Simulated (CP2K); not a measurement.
# AlSiH5TeSO (SMILES O[SiH2][Al]([SH])[TeH]): PM6

What is the energy change on altering one bond length of AlSiH5TeSO at PM6? 

Program for the calculation: CP2K 2026.2.

4 further runs of the same task are left out: 1 that didn't finish, 3 set aside as unsound or not needed.

**1. The structure to begin with**

AlSiH5TeSO has 10 atoms, charge 0, and is taken as a singlet. SMILES: `O[SiH2][Al]([SH])[TeH]`. Geometry: a rough force-field guess. This is one conformer, not always the lowest.

Bond lengths: O1–Si2 1.723 Å, Si2–Al3 2.391 Å, Al3–S4 2.177 Å, Al3–Te5 2.597 Å, O1–H6 1.047 Å, Si2–H7 1.487 Å, Si2–H8 1.447 Å, S4–H9 1.467 Å, Te5–H10 1.777 Å. Some angles: O1–Si2–Al3 111.9°, Si2–Al3–S4 118.6°, Si2–Al3–Te5 119.0°, S4–Al3–Te5 122.4°, O1–Si2–H7 107.9°, O1–Si2–H8 107.4°, Al3–Si2–H7 110.3°, Al3–Si2–H8 110.7°, Si2–O1–H6 102.7°, Al3–S4–H9 93.8°.

**2. A single-point energy at PM6**

molecule.inp reads:

```
&FORCE_EVAL
  METHOD QUICKSTEP
  &DFT
    # Quickstep
    &QS
      METHOD PM6
      EPS_DEFAULT 1.0E-10
      &SE
        &COULOMB
          CUTOFF [angstrom] 50
          RC_RANGE [angstrom] 0
        &END COULOMB
        &EXCHANGE
          CUTOFF [angstrom] 50
          RC_RANGE [angstrom] 0
        &END EXCHANGE
      &END SE
    &END QS
    # isolated system
    &POISSON
      PERIODIC NONE
      POISSON_SOLVER ANALYTIC
    &END POISSON
    &SCF
      SCF_GUESS ATOMIC
      EPS_SCF 1.0E-06
      MAX_SCF 100
      ADDED_MOS 2
      &DIAGONALIZATION
        ALGORITHM STANDARD
      &END DIAGONALIZATION
      &MIXING
        METHOD DIRECT_P_MIXING
        ALPHA 0.4
      &END MIXING
    &END SCF
    # extra output
    &PRINT
      &MOMENTS
        PERIODIC F
        REFERENCE COM
        MAX_MOMENT 1
      &END MOMENTS
      &MO ON
        ENERGIES T
        OCCUPATION_NUMBERS T
        NDIGITS 6
        &EACH
          QS_SCF 0
        &END EACH
        ADD_LAST NUMERIC
      &END MO
      &HIRSHFELD OFF
      &END HIRSHFELD
    &END PRINT
  &END DFT
  # structure
  &SUBSYS
    # box in angstrom
    &CELL
      ABC 21.1 21.2 18.7
      PERIODIC NONE
    &END CELL
    &COORD
      O      1.956600    -0.000500     1.326500
      Si     1.307100    -0.871100    -0.011100
      Al    -0.842900    -0.046300    -0.652900
      S     -2.547300    -1.396900    -0.561600
      Te    -1.070700     2.431000    -1.398200
      H      2.020000     0.976800     0.955200
      H      2.264100    -0.749300    -1.142300
      H      1.227300    -2.263000     0.375200
      H     -2.884400    -1.033000     0.818700
      H     -1.346600     2.901100     0.293300
    &END COORD
    &TOPOLOGY
      &CENTER_COORDINATES
      &END CENTER_COORDINATES
    &END TOPOLOGY
  &END SUBSYS
&END FORCE_EVAL
&GLOBAL
  PROJECT_NAME molecule
  RUN_TYPE ENERGY
  PRINT_LEVEL MEDIUM
&END GLOBAL
```

The run is started by

```bash
$ OMP_NUM_THREADS=1 cp2k.psmp -i molecule.inp -o molecule.out
```

Output:

```text
CP2K| version string:                                       CP2K version 2026.2
 CP2K| Input file name                                              molecule.inp

 GLOBAL| Basis set file name                                           BASIS_SET
 GLOBAL| Potential file name                                           POTENTIAL
 GLOBAL| Coordinate file name                                      __STD_INPUT__
 GLOBAL| Method name                                                        CP2K
 GLOBAL| Project name                                                   molecule
 GLOBAL| Run type                                                         ENERGY
 GLOBAL| FFT library                                                       FFTW3
 GLOBAL| Diagonalization library                                       ScaLAPACK
 GLOBAL| Global print level                                               MEDIUM
 GLOBAL| Total number of message passing processes                             1
 GLOBAL| Number of threads for this process                                    1
 GLOBAL| CPU model name                                                  UNKNOWN

 CELL| Volume [angstrom^3]:                                          8364.884000
 CELL| Vector a [angstrom]:      21.100     0.000     0.000   |a| =    21.100000
 CELL| Vector b [angstrom]:       0.000    21.200     0.000   |b| =    21.200000
 CELL| Vector c [angstrom]:       0.000     0.000    18.700   |c| =    18.700000
 CELL| Angle (b,c), alpha [degree]:                                    90.000000
 CELL| Angle (a,c), beta  [degree]:                                    90.000000
 CELL| Angle (a,b), gamma [degree]:                                    90.000000
 CELL| Numerically orthorhombic:                                             YES
 CELL| Periodicity                                                          NONE

 GENERATE|  Preliminary Number of Bonds generated:                             0
 GENERATE|  Achieved consistency in connectivity generation.

                                   2008 - 2015

 SEMIEMPIRICAL|                             Coulomb Integral cutoff/taper values
 SEMIEMPIRICAL| Cutoff [a.u.]                                             94.486
 SEMIEMPIRICAL| Taper  [a.u.]                                             94.486
 SEMIEMPIRICAL| Range  [a.u.]                                              0.000

 SEMIEMPIRICAL|                            Exchange Integral cutoff/taper values
 SEMIEMPIRICAL| Cutoff [a.u.]                                             94.486
 SEMIEMPIRICAL| Taper  [a.u.]                                             94.486
 SEMIEMPIRICAL| Range  [a.u.]                                              0.000

 ATOMIC KIND INFORMATION

  1. Atomic kind: O                                     Number of atoms:       1

     Orbital Basis Set                                             Oxygen_STO-6G

       Number of orbital shell sets:                                           2
       Number of orbital shells:                                               2
       Number of primitive Cartesian functions:                               12
       Number of Cartesian basis functions:                                    4
       Number of spherical basis functions:                                    4
       Norm type:                                                              2

     AE Potential information for                                         Oxygen
       Gaussian exponent of the core charge distribution:               3.753049
       Electronic configuration (s p d ...):                       2   4   0   0

  2. Atomic kind: Si                                    Number of atoms:       1

     Orbital Basis Set                                            Silicon_STO-6G

       Number of orbital shell sets:                                           3
       Number of orbital shells:                                               3
       Number of primitive Cartesian functions:                               18
       Number of Cartesian basis functions:                                   10
       Number of spherical basis functions:                                    9
       Norm type:                                                              2

     AE Potential information for                                        Silicon
       Gaussian exponent of the core charge distribution:               1.623245
       Electronic configuration (s p d ...):                       2   2   0   0

  3. Atomic kind: Al                                    Number of atoms:       1

     Orbital Basis Set                                          Aluminium_STO-6G

       Number of orbital shell sets:                                           3
       Number of orbital shells:                                               3
       Number of primitive Cartesian functions:                               18
       Number of Cartesian basis functions:                                   10
       Number of spherical basis functions:                                    9
       Norm type:                                                              2

     AE Potential information for                                      Aluminium
       Gaussian exponent of the core charge distribution:               1.436369
       Electronic configuration (s p d ...):                       2   1   0   0

  4. Atomic kind: S                                     Number of atoms:       1

     Orbital Basis Set                                             Sulfur_STO-6G

       Number of orbital shell sets:                                           3
       Number of orbital shells:                                               3
       Number of primitive Cartesian functions:                               18
       Number of Cartesian basis functions:                                   10
       Number of spherical basis functions:                                    9
       Norm type:                                                              2

     AE Potential information for                                         Sulfur
       Gaussian exponent of the core charge distribution:               1.922338
       Electronic configuration (s p d ...):                       2   4   0   0

  5. Atomic kind: Te                                    Number of atoms:       1

     Orbital Basis Set                                          Tellurium_STO-6G

       Number of orbital shell sets:                                           2
       Number of orbital shells:                                               2
       Number of primitive Cartesian functions:                               12
       Number of Cartesian basis functions:                                    4
       Number of spherical basis functions:                                    4
       Norm type:                                                              2

     AE Potential information for                                      Tellurium
       Gaussian exponent of the core charge distribution:               1.081315
       Electronic configuration (s p d ...):                       2   4   0   0

  6. Atomic kind: H                                     Number of atoms:       5

     Orbital Basis Set                                           Hydrogen_STO-6G

       Number of orbital shell sets:                                           1
       Number of orbital shells:                                               1
       Number of primitive Cartesian functions:                                6
       Number of Cartesian basis functions:                                    1
       Number of spherical basis functions:                                    1
       Norm type:                                                              2

     AE Potential information for                                       Hydrogen
       Gaussian exponent of the core charge distribution:              12.500000
       Electronic configuration (s p d ...):                       1   0   0   0

 MOLECULE KIND INFORMATION

 All atoms are their own molecule, skipping detailed information

 TOTAL NUMBERS AND MAXIMUM NUMBERS

  Total number of            - Atomic kinds:                                   6
                             - Atoms:                                         10
                             - Shell sets:                                    18
                             - Shells:                                        18
                             - Primitive Cartesian functions:                108
                             - Cartesian basis functions:                     43
                             - Spherical basis functions:                     40

  Maximum angular momentum of the orbital basis functions:                     2

 MODULE QUICKSTEP: ATOMIC COORDINATES IN ANGSTROM

   Atom Kind Element         X             Y             Z       Z(eff)     Mass
      1    1 O     8     12.816750     10.280450     10.712350   6.0000  15.9994
      2    2 Si   14     12.167250      9.409850      9.374750   4.0000  28.0855
      3    3 Al   13     10.017250     10.234650      8.732950   3.0000  26.9815
      4    4 S    16      8.312850      8.884050      8.824250   6.0000  32.0650
      5    5 Te   52      9.789450     12.711950      7.987650   6.0000 127.6000
      6    6 H     1     12.880150     11.257750     10.341050   1.0000   1.0079
      7    6 H     1     13.124250      9.531650      8.243550   1.0000   1.0079
      8    6 H     1     12.087450      8.017950      9.761050   1.0000   1.0079
      9    6 H     1      7.975750      9.247950     10.204550   1.0000   1.0079
     10    6 H     1      9.513550     13.182050      9.679150   1.0000   1.0079

 SCF PARAMETERS         Density guess:                                    ATOMIC
                        --------------------------------------------------------
                        max_scf:                                             100
                        max_scf_history:                                       0
                        max_diis:                                              4
                        --------------------------------------------------------
                        eps_scf:                                        1.00E-06
                        eps_scf_history:                                0.00E+00
                        eps_diis:                                       1.00E-01
                        eps_eigval:                                     1.00E-05
                        --------------------------------------------------------
                        level_shift [a.u.]:                             0.000000
                        added MOs                                         2    0
                        --------------------------------------------------------
                        Mixing method:                           DIRECT_P_MIXING
                        --------------------------------------------------------
                        No outer SCF

 PW_GRID| Information for grid number                                          1
 PW_GRID| Cutoff [a.u.]                                                      1.0
 PW_GRID| spherical cutoff:                                                   NO
 PW_GRID|   Bounds   1             -9       8                Points:          18
 PW_GRID|   Bounds   2            -10       9                Points:          20
 PW_GRID|   Bounds   3             -7       7                Points:          15
 PW_GRID| Volume element (a.u.^3)   10.45         Volume (a.u.^3)     56449.0360
 PW_GRID| Grid span                                                    FULLSPACE

 POISSON| Solver                                                        ANALYTIC
 POISSON| Periodicity                                                       NONE

 Extrapolation method: initial_guess

 Number of electrons:                                                         30
 Number of occupied orbitals:                                                 15
 Number of molecular orbitals:                                                17

 Number of orbital functions:                                                 40
 Number of independent orbital functions:                                     40

 SCF WAVEFUNCTION OPTIMIZATION

  Step     Update method      Time    Convergence         Total energy    Change
  ------------------------------------------------------------------------------
     1 P_Mix/Diag. 0.40E+00    0.0     0.84475943       -28.8965300335 -2.89E+01
     2 P_Mix/Diag. 0.40E+00    0.0     0.52569040       -31.1799829710 -2.28E+00
     3 P_Mix/Diag. 0.40E+00    0.0     0.35282001       -32.7413174987 -1.56E+00
     4 P_Mix/Diag. 0.40E+00    0.0     0.22958327       -33.7608241281 -1.02E+00
     5 P_Mix/Diag. 0.40E+00    0.0     0.14729399       -34.4075637780 -6.47E-01
     6 P_Mix/Diag. 0.40E+00    0.0     0.09390741       -34.8105675762 -4.03E-01
     7 DIIS/Diag.  0.80E-02    0.0     0.09556232       -35.0589375663 -2.48E-01
     8 DIIS/Diag.  0.15E-02    0.0     0.00192458       -35.4473070698 -3.88E-01
     9 DIIS/Diag.  0.17E-02    0.0     0.01222176       -35.4473010001  6.07E-06
    10 DIIS/Diag.  0.11E-02    0.0     0.00243888       -35.4473740282 -7.30E-05
    11 DIIS/Diag.  0.34E-03    0.0     0.00078586       -35.4473856715 -1.16E-05
    12 DIIS/Diag.  0.26E-03    0.0     0.00089234       -35.4473868756 -1.20E-06
    13 DIIS/Diag.  0.18E-03    0.0     0.00127102       -35.4473874780 -6.02E-07
    14 DIIS/Diag.  0.66E-04    0.0     0.00051828       -35.4473879255 -4.47E-07
    15 DIIS/Diag.  0.18E-04    0.0     0.00017640       -35.4473879960 -7.05E-08
    16 DIIS/Diag.  0.31E-05    0.0     0.00001394       -35.4473880019 -5.92E-09
    17 DIIS/Diag.  0.18E-05    0.0     0.00000668       -35.4473880021 -1.89E-10
    18 DIIS/Diag.  0.85E-06    0.0     0.00000418       -35.4473880021 -3.18E-11
    19 DIIS/Diag.  0.43E-06    0.0     0.00000137       -35.4473880021 -7.41E-12
    20 DIIS/Diag.  0.29E-06    0.0     0.00000039       -35.4473880021 -2.35E-12

  *** SCF run converged in    20 steps ***

  Core-core repulsion energy [eV]:                           1484.66517958916711
  Core Hamiltonian energy [eV]:                             -1511.49909556115858
  Two-electron integral energy [eV]:                        -1875.47713133200295
  Electronic energy [eV]:                                   -2449.23766122716052

  Total energy [eV]:                                         -964.57248163799295

  Atomic reference energy [eV]:                               959.16949467025597
  Heat of formation [kcal/mol]:                              -124.59584927633151

 MO| EIGENVALUES AND OCCUPATION NUMBERS
 MO|
 MO|  Index      Eigenvalue [a.u.]        Eigenvalue [eV]             Occupation
 MO|      1              -2.571279             -69.968072               2.000000
 MO|      2              -1.087540             -29.593460               2.000000
 MO|      3              -1.079362             -29.370943               2.000000
 MO|      4              -0.698263             -19.000712               2.000000
 MO|      5              -0.638003             -17.360949               2.000000
 MO|      6              -0.557202             -15.162224               2.000000
 MO|      7              -0.496532             -13.511326               2.000000
 MO|      8              -0.488377             -13.289410               2.000000
 MO|      9              -0.479195             -13.039550               2.000000
 MO|     10              -0.464053             -12.627514               2.000000
 MO|     11              -0.430950             -11.726737               2.000000
 MO|     12              -0.398148             -10.834168               2.000000
 MO|     13              -0.385689             -10.495120               2.000000
 MO|     14              -0.330197              -8.985111               2.000000
 MO|     15              -0.313318              -8.525826               2.000000
 MO|     16              -0.054623              -1.486361               0.000000
 MO|     17              -0.012316              -0.335145               0.000000
 MO| Sum:                                                              30.000000
 MO| E(Fermi):           -0.313318 a.u.         -8.525826 eV
 MO| Band gap:            0.258696 a.u.          7.039466 eV

 POPULATION ANALYSIS

  # Atom   Element   Kind        Atomic population                    Net charge
       1      O         1                 6.625821                     -0.625821
       2      Si        2                 3.835782                      0.164218
       3      Al        3                 2.446299                      0.553701
       4      S         4                 6.541605                     -0.541605
       5      Te        5                 6.301071                     -0.301071
       6      H         6                 0.641564                      0.358436
       7      H         6                 0.994003                      0.005997
       8      H         6                 0.984818                      0.015182
       9      H         6                 0.763120                      0.236880
      10      H         6                 0.865916                      0.134084
 # Total charge                          30.000000                      0.000000

 SE_DIPOLE| Dipole type                                             non-periodic
 SE_DIPOLE| Moment [a.u.]          -0.15471889      -0.56040236      -0.65765170
 SE_DIPOLE| Moment [Debye]         -0.39325616      -1.42440059      -1.67158374
 SE_DIPOLE| Derivative [a.u.]       0.00000000       0.00000000       0.00000000

 ENERGY| Total FORCE_EVAL ( QS ) energy [hartree]            -35.447388002120640

 MEMORY| Estimated peak process memory [MiB]                                 139

 -------------------------------------------------------------------------------
 ----                             MULTIGRID INFO                            ----
 -------------------------------------------------------------------------------
 total grid count     :          7140              cutoff [a.u.]            1.00

 -------------------------------------------------------------------------------
 -                                                                             -
 -                                T I M I N G                                  -
 -                                                                             -
 -------------------------------------------------------------------------------
 SUBROUTINE                       CALLS  ASD         SELF TIME        TOTAL TIME
                                MAXIMUM       AVERAGE  MAXIMUM  AVERAGE  MAXIMUM
 CP2K                                 1  1.0    0.003    0.003    0.054    0.054
 qs_energies                          1  2.0    0.000    0.000    0.044    0.044
 scf_env_do_scf                       1  3.0    0.000    0.000    0.042    0.042
 scf_env_do_scf_inner_loop           20  4.0    0.001    0.001    0.042    0.042
 qs_scf_new_mos                      20  5.0    0.000    0.000    0.027    0.027
 calculate_dm_sparse                 20  6.0    0.000    0.000    0.014    0.014
 cp_dbcsr_plus_fm_fm_t               20  7.0    0.000    0.000    0.014    0.014
 qs_ks_update_qs_env                 20  5.0    0.000    0.000    0.011    0.011
 dbcsr_multiply_generic              20  8.0    0.001    0.001    0.011    0.011
 rebuild_ks_matrix                   20  6.0    0.000    0.000    0.011    0.011
 build_se_fock_matrix                20  7.0    0.000    0.000    0.010    0.010
 build_fock_matrix_coulomb           20  8.0    0.003    0.003    0.007    0.007
 eigensolver_simple                  20  6.0    0.001    0.001    0.005    0.005
 make_m2s                            40  9.0    0.000    0.000    0.005    0.005
 qs_init_subsys                       1  2.0    0.001    0.001    0.005    0.005
 -------------------------------------------------------------------------------

 -------------------------------------------------------------------------------
```

Run time: 0.33 s. Hardware: 1 thread of Arm Neoverse V1, shared host.

(Part 1 of 2 ends here.)
